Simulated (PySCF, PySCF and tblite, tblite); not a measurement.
# C7H8FNO: a path driven as rotation about a bond, and NMR exchange, part 2 of 2

PySCF and tblite. Atoms count from 0. Earlier steps stand in the parts before.

## 8. Shieldings, saddle of leg 1: PBE0/pcSseg-1

What the job is given:

```
{"job": {"kind": "nmr", "xc": "PBE0", "basis": "pcSseg-1", "pop": false}, "charge": 0, "multiplicity": 1}
O      2.479923    -0.617323    -1.708569
C      2.790848     0.060103    -0.765182
N      1.942249     0.539713     0.168313
C      0.540898     0.263002     0.134636
C     -0.292044     1.066147    -0.507916
C     -1.764234     0.827734    -0.599528
C     -2.168614    -0.347595     0.225628
F     -3.510866    -0.533019     0.285632
C     -1.357508    -1.165748     0.868828
C      0.127467    -1.001150     0.831955
H      3.835089     0.368322    -0.562142
H      2.300857     1.071149     0.946607
H      0.082777     1.947541    -1.008335
H     -2.314630     1.715396    -0.266361
H     -2.049870     0.658464    -1.644850
H     -1.753653    -1.991793     1.439475
H      0.583174    -1.851109     0.309337
H      0.528136    -1.009833     1.852472
```

What it wrote:

```text
coarse grid: 15800 points
cycle   1  E = -500.4917060930  dE =  1.861e+00  |g| = 9.374e-01  |ddm| = 4.105e+00
cycle   2  E = -499.8853401688  dE =  6.064e-01  |g| = 1.967e+00  |ddm| = 2.596e+00
cycle   3  E = -500.6547327964  dE = -7.694e-01  |g| = 2.513e-01  |ddm| = 2.025e+00
cycle   4  E = -500.6651645904  dE = -1.043e-02  |g| = 1.133e-01  |ddm| = 2.622e-01
cycle   5  E = -500.6673451527  dE = -2.181e-03  |g| = 3.163e-02  |ddm| = 9.441e-02
cycle   6  E = -500.6675669038  dE = -2.218e-04  |g| = 1.105e-02  |ddm| = 3.438e-02
cycle   7  E = -500.6675939622  dE = -2.706e-05  |g| = 3.826e-03  |ddm| = 1.140e-02
cycle   8  E = -500.6675972229  dE = -3.261e-06  |g| = 8.373e-04  |ddm| = 3.816e-03
final grid: 155240 points
cycle   9  E = -500.7426599727  dE = -3.130e-05  |g| = 1.311e-02  |ddm| = 3.594e-02
cycle  10  E = -500.7425813922  dE =  7.858e-05  |g| = 2.429e-02  |ddm| = 2.771e-02
cycle  11  E = -500.7426938873  dE = -1.125e-04  |g| = 2.844e-03  |ddm| = 1.863e-02
cycle  12  E = -500.7426956822  dE = -1.795e-06  |g| = 4.732e-04  |ddm| = 2.775e-03
cycle  13  E = -500.7426957141  dE = -3.190e-08  |g| = 1.990e-04  |ddm| = 5.073e-04
cycle  14  E = -500.7426957206  dE = -6.485e-09  |g| = 4.630e-05  |ddm| = 1.882e-04
cycle  15  E = -500.7426957210  dE = -4.031e-10  |g| = 2.425e-05  |ddm| = 6.042e-05
converged SCF energy = -500.7426957210

GIAO shielding tensors (ppm)
atom      isotropic    diamagn.    paramagn.     s11        s22        s33       span
  0 O      -91.430     403.029    -494.460   -406.221   -206.782    338.712    744.934
  1 C       26.107     242.417    -216.310    -71.237     57.985     91.573    162.810
  2 N      117.192     333.086    -215.894     14.553    134.047    202.977    188.424
  3 C       46.954     260.871    -213.917    -66.429     81.832    125.460    191.889
  4 C       52.120     254.164    -202.045    -56.188     66.787    145.759    201.947
  5 C      154.884     251.614     -96.730    143.105    154.592    166.956     23.852
  6 C       19.988     254.934    -234.946    -78.068     68.322     69.710    147.778
  7 F      281.279     476.185    -194.906    182.503    299.831    361.504    179.001
  8 C       80.301     258.342    -178.041    -14.339     99.859    155.383    169.722
  9 C      152.344     246.246     -93.902    138.957    148.514    169.560     30.603
 10 H       23.598      24.635      -1.037     20.187     22.951     27.656      7.469
 11 H       26.366      34.405      -8.039     22.739     26.058     30.300      7.561
 12 H       25.638      32.914      -7.276     23.429     24.375     29.110      5.681
 13 H       28.660      28.377       0.284     24.680     27.233     34.067      9.387
 14 H       28.336      28.792      -0.456     24.734     26.497     33.778      9.044
 15 H       26.248      29.310      -3.062     23.611     26.540     28.593      4.982
 16 H       28.151      30.183      -2.032     24.105     27.641     32.706      8.601
 17 H       29.022      30.314      -1.292     24.409     28.548     34.108      9.699
```

Wall time 65 s (1 thread of Arm Neoverse N1, shared host); peak memory 0.96 GiB.

This run: HOMO -7.06 eV, LUMO -0.13 eV; dipole 3.82 D.

## 9. Shieldings, end: PBE0/pcSseg-1

What the job is given:

```
{"job": {"kind": "nmr", "xc": "PBE0", "basis": "pcSseg-1", "pop": false}, "charge": 0, "multiplicity": 1}
O      2.433865     1.490418    -1.713981
C      2.775238     0.736911    -0.840374
N      1.974045     0.016983    -0.019272
C      0.567033    -0.020226     0.007233
C     -0.203094     0.686110    -0.813232
C     -1.697571     0.644118    -0.782907
C     -2.198869    -0.278671     0.272194
F     -3.551051    -0.352666     0.341966
C     -1.458017    -0.991346     1.099203
C      0.036111    -0.947426     1.068017
H      3.841852     0.547210    -0.608454
H      2.425657    -0.572127     0.665162
H      0.239981     1.333219    -1.552048
H     -2.098073     1.649989    -0.608056
H     -2.083856     0.325987    -1.758832
H     -1.918944    -1.635417     1.832556
H      0.421968    -1.960618     0.896629
H      0.406403    -0.629636     2.051265
```

What it wrote:

```text
coarse grid: 15800 points
cycle   1  E = -500.4991134998  dE =  1.880e+00  |g| = 9.360e-01  |ddm| = 4.122e+00
cycle   2  E = -499.8908225695  dE =  6.083e-01  |g| = 1.968e+00  |ddm| = 2.663e+00
cycle   3  E = -500.6634413146  dE = -7.726e-01  |g| = 2.483e-01  |ddm| = 2.087e+00
cycle   4  E = -500.6738827299  dE = -1.044e-02  |g| = 1.078e-01  |ddm| = 2.562e-01
cycle   5  E = -500.6759070483  dE = -2.024e-03  |g| = 2.860e-02  |ddm| = 8.353e-02
cycle   6  E = -500.6760884603  dE = -1.814e-04  |g| = 9.621e-03  |ddm| = 3.122e-02
cycle   7  E = -500.6761089639  dE = -2.050e-05  |g| = 3.525e-03  |ddm| = 1.046e-02
cycle   8  E = -500.6761117687  dE = -2.805e-06  |g| = 7.255e-04  |ddm| = 3.401e-03
final grid: 155240 points
cycle   9  E = -500.7498679579  dE = -3.403e-05  |g| = 1.274e-02  |ddm| = 4.069e-02
cycle  10  E = -500.7497925016  dE =  7.546e-05  |g| = 2.364e-02  |ddm| = 2.694e-02
cycle  11  E = -500.7499002282  dE = -1.077e-04  |g| = 2.770e-03  |ddm| = 1.849e-02
cycle  12  E = -500.7499018998  dE = -1.672e-06  |g| = 4.737e-04  |ddm| = 2.591e-03
cycle  13  E = -500.7499019338  dE = -3.395e-08  |g| = 1.965e-04  |ddm| = 5.277e-04
cycle  14  E = -500.7499019406  dE = -6.856e-09  |g| = 4.604e-05  |ddm| = 1.803e-04
cycle  15  E = -500.7499019411  dE = -4.200e-10  |g| = 2.193e-05  |ddm| = 5.625e-05
converged SCF energy = -500.7499019411

GIAO shielding tensors (ppm)
atom      isotropic    diamagn.    paramagn.     s11        s22        s33       span
  0 O     -116.776     403.299    -520.075   -461.926   -221.565    333.164    795.090
  1 C       27.210     241.282    -214.072    -71.430     63.047     90.014    161.443
  2 N      102.481     332.108    -229.627    -27.821    143.324    191.938    219.759
  3 C       53.916     257.395    -203.479    -51.525     78.263    135.010    186.536
  4 C       73.744     258.130    -184.386    -21.316     80.787    161.762    183.079
  5 C      156.526     250.509     -93.982    143.926    157.629    168.024     24.099
  6 C       17.477     254.731    -237.254    -82.029     65.444     69.015    151.044
  7 F      276.396     476.674    -200.278    174.431    297.192    357.565    183.135
  8 C       83.449     256.583    -173.134    -10.540    105.985    154.901    165.441
  9 C      154.224     250.776     -96.552    144.751    146.604    171.316     26.565
 10 H       23.354      23.945      -0.591     18.659     23.754     27.650      8.992
 11 H       26.255      35.179      -8.924     22.206     27.290     29.271      7.065
 12 H       24.239      33.967      -9.727     18.277     25.557     28.885     10.608
 13 H       28.526      28.695      -0.170     24.457     27.019     34.102      9.645
 14 H       28.522      28.650      -0.128     24.453     27.014     34.099      9.647
 15 H       26.368      29.158      -2.790     23.404     26.741     28.960      5.556
 16 H       28.787      31.115      -2.328     24.286     28.073     34.002      9.716
 17 H       28.781      31.161      -2.380     24.281     28.062     33.999      9.718
```

It took 65 s on 1 thread of Arm Neoverse N1, shared host; peak memory 0.98 GiB.

Key values: HOMO -6.67 eV, LUMO -0.27 eV; dipole 3.72 D.

## 10. Barriers, rates and exchange

What the job is given:

```
{"job": {"smiles": "O=CNC1=CCC(F)=CC1", "charge": 0, "mult": 1, "motion": "rotation", "what": "enamine", "atoms": [3, 2], "drives": [{"terms": [["t", [4, 3, 2, 1], 0.25], ["t", [4, 3, 2, 11], 0.25], ["t", [9, 3, 2, 1], 0.25], ["t", [9, 3, 2, 11], 0.25]], "by": 180, "n": 12}], "flip": [3, 2], "study": "path", "level": {"kind": "nmr", "xc": "PBE0", "basis": "pcSseg-1"}, "fields": [600, 700, 900], "first": 2, "seed": 405, "kind": "path"}, "charge": 0, "multiplicity": 1}
O      2.966139    -1.309580     0.331222
C      2.951140    -0.191483    -0.112598
N      1.868237     0.584965    -0.360995
C      0.509061     0.288106    -0.168009
C     -0.404963     1.203402    -0.482544
C     -1.878494     1.007375    -0.324865
C     -2.179949    -0.342588     0.230800
F     -3.506548    -0.578029     0.397556
C     -1.295051    -1.266202     0.551275
C      0.175783    -1.062221     0.388285
H      3.880541     0.349038    -0.379486
H      2.040145     1.507101    -0.737665
H     -0.101166     2.162505    -0.881001
H     -2.296212     1.776572     0.336924
H     -2.383624     1.125607    -1.291831
H     -1.616811    -2.216326     0.948680
H      0.586394    -1.838314    -0.265716
H      0.676619    -1.193611     1.352901
```

What it wrote:

```text
stationary points (kcal/mol above the start)
  n  kind          group   xTB      DFT    lowest mode
  0  minimum      Cs       0.00     0.00      38.9
  1  saddle       C1       4.90     3.87     -76.2
  2  minimum      Cs       0.65    -0.58      32.5

GFN2-xTB energies: T/K, barrier G, reaction G (kcal/mol), k forward, k back (1/s)
 150.00     4.33     0.54   3.02e+06   1.85e+07
 200.00     4.39     0.52   1.32e+08   4.94e+08
 250.00     4.46     0.51   1.32e+09   3.66e+09
 298.15     4.53     0.49   5.96e+09   1.36e+10
 350.00     4.61     0.47   1.93e+10   3.79e+10
 400.00     4.69     0.45   4.54e+10      8e+10
 500.00     4.88     0.41   1.54e+11   2.32e+11

PBE0/pcSseg-1 + D3(BJ) energies: T/K, barrier G, reaction G (kcal/mol), k forward, k back (1/s)
 150.00     3.30    -0.69   9.58e+07   9.45e+06
 200.00     3.36    -0.71   1.76e+09   2.98e+08
 250.00     3.43    -0.72   1.05e+10   2.45e+09
 298.15     3.50    -0.74   3.39e+10   9.71e+09
 350.00     3.58    -0.76   8.49e+10   2.84e+10
 400.00     3.66    -0.78   1.66e+11   6.22e+10
 500.00     3.85    -0.82   4.33e+11    1.9e+11
```

Barriers by level (kcal/mol; entropies in cal/(mol K)). Zero-point and thermal terms come from xTB in every row. ΔG‡ leaves symmetry out; the rate counts equivalent paths (a factor of 2); effective ΔG‡, where given, is the barrier that would give that rate by Eyring's equation alone:

| level | ΔE‡ | with zero-point | ΔH‡ | ΔS‡ | ΔG‡ (298 K) | ΔE of reaction | k at 298 K (1/s) | effective ΔG‡ |
| --- | --- | --- | --- | --- | --- | --- | --- | --- |
| GFN2-xTB | 4.90 | 4.22 | 3.90 | -2.1 | 4.53 | 0.65 | 6e+09 | 4.12 |
| PBE0/pcSseg-1 + D3(BJ) | 3.87 | 3.19 | 2.87 | -2.1 | 3.50 | -0.58 | 3.4e+10 | 3.09 |

Sites that the driver pairs across this motion, and where their lines would merge (no couplings; faster rotations or exchange between molecules can average them sooner):

| nucleus | sites: shielding (ppm) | proton frequency (MHz) | spread (Hz) | coalescence (K) | lines at 298 K |
| --- | --- | --- | --- | --- | --- |
| ¹⁹F | F7: 281.8; F7 (end): 276.4 | 900 | 4538 | not given | – |
| ¹H | H12: 26.90; H12 (end): 24.24 | 900 | 2398 | not given | – |
| ¹³C | C3: 44.9; C3 (end): 53.9 | 900 | 2047 | not given | – |
| ¹³C | C4: 82.5; C4 (end): 73.7 | 900 | 1973 | not given | – |
| ¹⁷O | O0: -102.8; O0 (end): -116.8 | 900 | 1709 | not given | – |
| ¹H | H16, H17: 27.74; H16, H17 (end): 28.78 | 900 | 936 | not given | – |
| ¹³C | C6: 20.8; C6 (end): 17.5 | 900 | 747 | not given | – |
| ¹³C | C8: 80.7; C8 (end): 83.4 | 900 | 611 | not given | – |

A dash: the driver gave no coalescence for this row (it judged the minor form too scarce).

Rows that set an atom against itself at the end compare its shielding in the two forms.

Lines of quadrupolar nuclei are broad, so their coalescence could hardly be seen.

## 11. Summary of results

The summary covers parts 1 to 2.

| quantity | value |
| --- | --- |
| barrier (PBE0/pcSseg-1 + D3(BJ)) | ΔE‡ 3.9, ΔG‡(298 K) 3.5 kcal/mol |
| barrier (GFN2-xTB) | ΔE‡ 4.9 kcal/mol |
| rate at 298 K | 3.4e+10 s⁻¹ |
| end of the path | -0.6 kcal/mol from the start |

What this shows: DFT puts the top 3.9 kcal/mol above the start (xTB: 4.9); the rate from the DFT barrier is 3.4e+10 s⁻¹ at 298 K. An error of 1.4 kcal/mol changes that rate tenfold.
